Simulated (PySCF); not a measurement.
**triplet CH4ClFOSi2 at 6 levels**

We compute a comparison of 6 runs (U-r2SCAN/6-31G*, UCAM-B3LYP/6-31G*, UM06-2X/6-31G*, UM06-L/6-31G*, UPBE0/6-31G*, UTPSS/6-31G*) of triplet CH4ClFOSi2. Input form: a Python script.

The calculation is run with PySCF 2.14.0.

9 further runs of the same task are left out: 4 that didn't finish, 5 set aside as unsound or not needed.

## (1) The system as given

CH4ClFOSi2: 10 atoms, total charge 0, spin state triplet. SMILES of the parent species: `F[Si]1(Cl)CO[SiH2]1`. Geometry: relaxed at PBE0-D4/def2-TZVP. That shape belongs to the parent species and isn't relaxed for this state.

Bond lengths: F1–Si2 1.593 Å, Si2–Cl3 2.044 Å, Si2–C4 1.904 Å, C4–O5 1.445 Å, Si2–Si6 2.322 Å, O5–Si6 1.675 Å, C4–H7 1.095 Å, C4–H8 1.093 Å, Si6–H9 1.487 Å, Si6–H10 1.486 Å. Some angles: F1–Si2–Cl3 106.6°, F1–Si2–C4 115.1°, F1–Si2–Si6 122.6°, Cl3–Si2–C4 114.7°, Cl3–Si2–Si6 120.7°, C4–Si2–Si6 73.9°, Si2–C4–O5 98.2°, C4–O5–Si6 110.3°, Si2–Si6–O5 77.4°, Si2–C4–H7 114.2°.

## (2) A single-point energy at U-r2SCAN/6-31G(d) (spherical functions) (run 1)

input.py

```python
from pyscf import gto, dft

mol = gto.Mole()
mol.atom = '''
F       -0.483000      -1.805300       1.639300
Si       0.350000      -0.911700       0.616200
Cl       2.171000      -1.815200       0.402300
C       -0.537900      -0.516200      -1.021200
O       -0.487400       0.925300      -0.939200
Si       0.156800       1.400700       0.532300
H       -1.578100      -0.854400      -1.061300
H       -0.026400      -0.852000      -1.926700
H       -0.831200       2.105800       1.391800
H        1.349300       2.271700       0.369100
'''
mol.spin = 2
mol.max_memory = 1860
mol.basis = '6-31g*'
mol.charge = 0
mol.verbose = 3
mol.build()

ks = dft.UKS(mol, xc='r2scan')
ks.conv_tol = 1e-10
ks.grids.level = 5
ks.kernel()
if not ks.converged:
    ks = ks.newton().run(ks.mo_coeff, ks.mo_occ)

e_tot = ks.e_tot
print('Final energy', e_tot)
```

Launch:

```bash
$ OMP_NUM_THREADS=1 python input.py
```

What it wrote:

```text
WARN: HOMO -0.0741705245514828 >= LUMO -0.287521934187589

WARN: HOMO -0.0889753416313486 >= LUMO -0.104136282308124

WARN: HOMO -0.081038853595556 >= LUMO -0.247728998532631

WARN: HOMO -0.0678669668162826 >= LUMO -0.232538192372044

WARN: HOMO -0.0713333067484192 >= LUMO -0.246951093226709

WARN: HOMO -0.082161922267121 >= LUMO -0.259753420453531

WARN: HOMO -0.0801833166657939 >= LUMO -0.251589631358597

WARN: HOMO -0.0786897042429477 >= LUMO -0.248115797178601

WARN: HOMO -0.0797658957338312 >= LUMO -0.247023706028189

WARN: HOMO -0.0802664797824502 >= LUMO -0.246266756970717

WARN: HOMO -0.080153762417511 >= LUMO -0.245694417267215

WARN: HOMO -0.0801897662499251 >= LUMO -0.24545586911755

WARN: HOMO -0.0801237563023798 >= LUMO -0.245433787994835

WARN: HOMO -0.0801531248776253 >= LUMO -0.24538827106351

WARN: HOMO -0.0801441580403965 >= LUMO -0.245382100467439

WARN: HOMO -0.0801475660108744 >= LUMO -0.245383071544856

WARN: HOMO -0.0801462516342384 >= LUMO -0.245375742116793

WARN: HOMO -0.0801477727183393 >= LUMO -0.245376207544059

WARN: HOMO -0.0801470626305547 >= LUMO -0.245376203493063

WARN: HOMO -0.0801474142141547 >= LUMO -0.245376686695117

converged SCF energy = -1254.43695346102  <S^2> = 2.0066684  2S+1 = 3.0044423
Final energy -1254.4369534610164
```

Wall time 3.3 min (1 thread of Arm Neoverse V2, shared host); peak memory 0.6 GiB.

## (3) The energy at UCAM-B3LYP/6-31G(d) (spherical functions) (run 2)

start.xyz

```xyz
10
CH4ClFOSi2
F     -0.483000    -1.805300     1.639300
Si     0.350000    -0.911700     0.616200
Cl     2.171000    -1.815200     0.402300
C     -0.537900    -0.516200    -1.021200
O     -0.487400     0.925300    -0.939200
Si     0.156800     1.400700     0.532300
H     -1.578100    -0.854400    -1.061300
H     -0.026400    -0.852000    -1.926700
H     -0.831200     2.105800     1.391800
H      1.349300     2.271700     0.369100
```

job.py

```python
from pyscf import gto, dft

mol = gto.M(
    atom='start.xyz',
    verbose=4,
    basis='6-31g*',
    spin=2,
    max_memory=1860,
)

mf = dft.UKS(mol)
mf.xc = 'cam-b3lyp'
mf.grids.level = 5
mf.conv_tol = 1e-10
mf.kernel()
if not mf.converged:
    mf = mf.newton().run(mf.mo_coeff, mf.mo_occ)

e_tot = mf.e_tot
print('Final energy', e_tot)
```

Launch:

```bash
$ OMP_NUM_THREADS=1 python job.py
```

What it wrote:

```text
PySCF version 2.14.0

[... 59 lines left out ...]
[... the frontier-level lines of each cycle are left out ...]
[... 17 lines left out ...]
[... 17 lines left out ...]
[... 17 lines left out ...]
[... 17 lines left out ...]
[... 17 lines left out ...]
[... 17 lines left out ...]
[... 17 lines left out ...]
[... 17 lines left out ...]
[... 5 lines left out ...]

cycle= 26 E= -1254.55481093539  delta_E= -2.12e-09  |g|= 9.09e-06  |ddm|= 0.000387


cycle= 27 E= -1254.55481093647  delta_E= -1.08e-09  |g|= 4.88e-06  |ddm|= 0.000348


cycle= 28 E= -1254.55481093666  delta_E= -1.9e-10  |g|= 2.66e-06  |ddm|= 0.000164


cycle= 29 E= -1254.55481093672  delta_E= -5.64e-11  |g|= 1.64e-06  |ddm|= 6e-05


Extra cycle  E= -1254.55481093673  delta_E= -1.36e-11  |g|= 1.47e-06  |ddm|= 2.17e-05
converged SCF energy = -1254.55481093673  <S^2> = 2.0039888  2S+1 = 3.002658
Final energy -1254.554810936731
```

Run time: 3.6 min. Hardware: 1 thread of Arm Neoverse V2, shared host; peak memory 0.59 GiB.

Run 3 isn't shown in full; the table further down has it.

## (4) The energy at UM06-L/6-31G(d) (spherical functions) (run 4)

input.py

```python
from pyscf import gto, dft

mol = gto.M(
    atom='''
F     -0.912738    -3.411523     3.097828
Si     0.661404    -1.722863     1.164449
Cl     4.102595    -3.430231     0.760237
C     -1.016484    -0.975477    -1.929788
O     -0.921053     1.748564    -1.774831
Si     0.296309     2.646939     1.005901
H     -2.982177    -1.614582    -2.005566
H     -0.049889    -1.610047    -3.640935
H     -1.570740     3.979385     2.630121
H      2.549807     4.292891     0.697498
''',
    max_memory=1860,
    spin=2,
    verbose=3,
    unit='bohr',
    basis='6-31g*',
)

mf = dft.UKS(mol)
mf.xc = 'm06-l'
mf.grids.level = 5
mf.conv_tol = 1e-10
mf.kernel()
if not mf.converged:
    mf = mf.newton().run(mf.mo_coeff, mf.mo_occ)

energy = mf.e_tot
print('E(%s) = %.9f' % ('M06-L', energy))
```

Launch:

```bash
$ OMP_NUM_THREADS=1 python input.py
```

What it wrote:

```text
WARN: HOMO -0.0737098521147588 >= LUMO -0.291019997850264

WARN: HOMO -0.0821807950655922 >= LUMO -0.105418115497882

WARN: HOMO -0.0715579324681275 >= LUMO -0.249578740470461

WARN: HOMO -0.0589508845026518 >= LUMO -0.230753108578699

WARN: HOMO -0.0610638395339667 >= LUMO -0.248039878218234

WARN: HOMO -0.0724254523245924 >= LUMO -0.263108997275973

WARN: HOMO -0.070228448189801 >= LUMO -0.25587419791279

WARN: HOMO -0.0685504588245904 >= LUMO -0.253271485564324

WARN: HOMO -0.0696692782000348 >= LUMO -0.252376601255342

WARN: HOMO -0.0701977061989267 >= LUMO -0.250888876786396

WARN: HOMO -0.0701426986038549 >= LUMO -0.251078144669941

WARN: HOMO -0.0702210647060557 >= LUMO -0.250985560194849

WARN: HOMO -0.0700649013517181 >= LUMO -0.250695270748421

WARN: HOMO -0.0700250842492647 >= LUMO -0.250579607358127

WARN: HOMO -0.0700057039964581 >= LUMO -0.250568488754019

WARN: HOMO -0.0700134668498569 >= LUMO -0.250583767582153

WARN: HOMO -0.0700002124439787 >= LUMO -0.250545768289307

WARN: HOMO -0.0699999879363458 >= LUMO -0.250538130152691

WARN: HOMO -0.0699933048590853 >= LUMO -0.250530538730616

WARN: HOMO -0.0699956710201644 >= LUMO -0.250535520529171

WARN: HOMO -0.0699963287643257 >= LUMO -0.250535146104351

WARN: HOMO -0.0699949481593864 >= LUMO -0.250534130160031

WARN: HOMO -0.0699951010725259 >= LUMO -0.250534451982377

converged SCF energy = -1254.5749405812  <S^2> = 2.0046001  2S+1 = 3.0030652
E(M06-L) = -1254.574940581
```

It took 3.7 min on 1 thread of Arm Neoverse V2, shared host; peak memory 0.6 GiB.

Run 5 isn't shown in full; the table further down has it.

## (5) A single-point energy at UTPSS/6-31G(d) (spherical functions) (run 6)

job.py

```python
from pyscf import gto, dft

system = gto.M(
    atom='''
F     -0.912738    -3.411523     3.097828
Si     0.661404    -1.722863     1.164449
Cl     4.102595    -3.430231     0.760237
C     -1.016484    -0.975477    -1.929788
O     -0.921053     1.748564    -1.774831
Si     0.296309     2.646939     1.005901
H     -2.982177    -1.614582    -2.005566
H     -0.049889    -1.610047    -3.640935
H     -1.570740     3.979385     2.630121
H      2.549807     4.292891     0.697498
''',
    max_memory=1860,
    basis='6-31g*',
    verbose=3,
    unit='bohr',
    spin=2,
)

mf = dft.UKS(system, xc='tpss')
mf.conv_tol = 1e-10
mf.grids.level = 5
mf.kernel()
if not mf.converged:
    mf = mf.newton().run(mf.mo_coeff, mf.mo_occ)

e_tot = mf.e_tot
print('Final energy', e_tot)
```

Launch:

```bash
$ OMP_NUM_THREADS=1 python job.py
```

What it wrote:

```text
WARN: HOMO -0.0776313157735986 >= LUMO -0.283357388878453

WARN: HOMO -0.0846527948772087 >= LUMO -0.102217737085143

WARN: HOMO -0.0756020810611342 >= LUMO -0.242790510646073

WARN: HOMO -0.062164943855421 >= LUMO -0.220571668135292

WARN: HOMO -0.0640153630149949 >= LUMO -0.241910779759041

WARN: HOMO -0.0763324706005455 >= LUMO -0.257697854005679

WARN: HOMO -0.0722473672959607 >= LUMO -0.251684117325401

WARN: HOMO -0.0726295285011584 >= LUMO -0.249903182740415

WARN: HOMO -0.0736133524389784 >= LUMO -0.248540276157659

WARN: HOMO -0.0715954230339424 >= LUMO -0.245593027156346

WARN: HOMO -0.0733165384518037 >= LUMO -0.246800982156375

WARN: HOMO -0.0733258378296178 >= LUMO -0.246684690985177

WARN: HOMO -0.0732715913125226 >= LUMO -0.246631739885586

WARN: HOMO -0.073245726856725 >= LUMO -0.246605449276624

WARN: HOMO -0.0732425488058546 >= LUMO -0.246617644409352

WARN: HOMO -0.0732447097998934 >= LUMO -0.246607961054143

WARN: HOMO -0.073241389339211 >= LUMO -0.246595713116589

WARN: HOMO -0.0732452192549804 >= LUMO -0.246594259689126

WARN: HOMO -0.0732479079128785 >= LUMO -0.246596490672401

WARN: HOMO -0.0732461629428247 >= LUMO -0.246593526046374

WARN: HOMO -0.0732469432394374 >= LUMO -0.246593002135989

WARN: HOMO -0.0732467200013001 >= LUMO -0.246593165702347

converged SCF energy = -1254.7091365149  <S^2> = 2.003636  2S+1 = 3.0024231
Final energy -1254.7091365149006
```

Wall time 3.7 min (1 thread of Arm Neoverse V2, shared host); peak memory 0.6 GiB.

## (6) All runs side by side

| run | level | energy (Eh) | dipole moment (D) | HOMO energy (eV) | ⟨S²⟩ | wall time |
| --- | --- | --- | --- | --- | --- | --- |
| 1 | U-r2SCAN/6-31G* (spherical functions) | -1254.436953 | 1.34 | -2.18 | 2.007 | 3.3 min |
| 2 | UCAM-B3LYP/6-31G* (spherical functions) | -1254.554811 | 0.97 | -3.66 | 2.004 | 3.6 min |
| 3 | UM06-2X/6-31G* (spherical functions) | -1254.457235 | 0.64 | -3.50 | 2.004 | 4.1 min |
| 4 | UM06-L/6-31G* (spherical functions) | -1254.574941 | 0.96 | -1.90 | 2.005 | 3.7 min |
| 5 | UPBE0/6-31G* (spherical functions) | -1254.000833 | 0.98 | -2.78 | 2.004 | 1.9 min |
| 6 | UTPSS/6-31G* (spherical functions) | -1254.709137 | 1.05 | -1.99 | 2.004 | 3.7 min |

## (7) Outcome

| quantity | value |
| --- | --- |
| run 6: total energy | -1254.70914 Eh |
| run 6: dipole moment | 1.05 D |
| run 6: HOMO energy (highest over α and β) | -1.99 eV |
| run 6: ⟨S²⟩ | 2.004 |

What this shows: The dipole moment (its size) runs from 0.64 D (UM06-2X/6-31G*) to 1.34 D (U-r2SCAN/6-31G*). Totals of different functionals can't be ranked against each other. All runs together took 20 min, the longest 4.1 min.
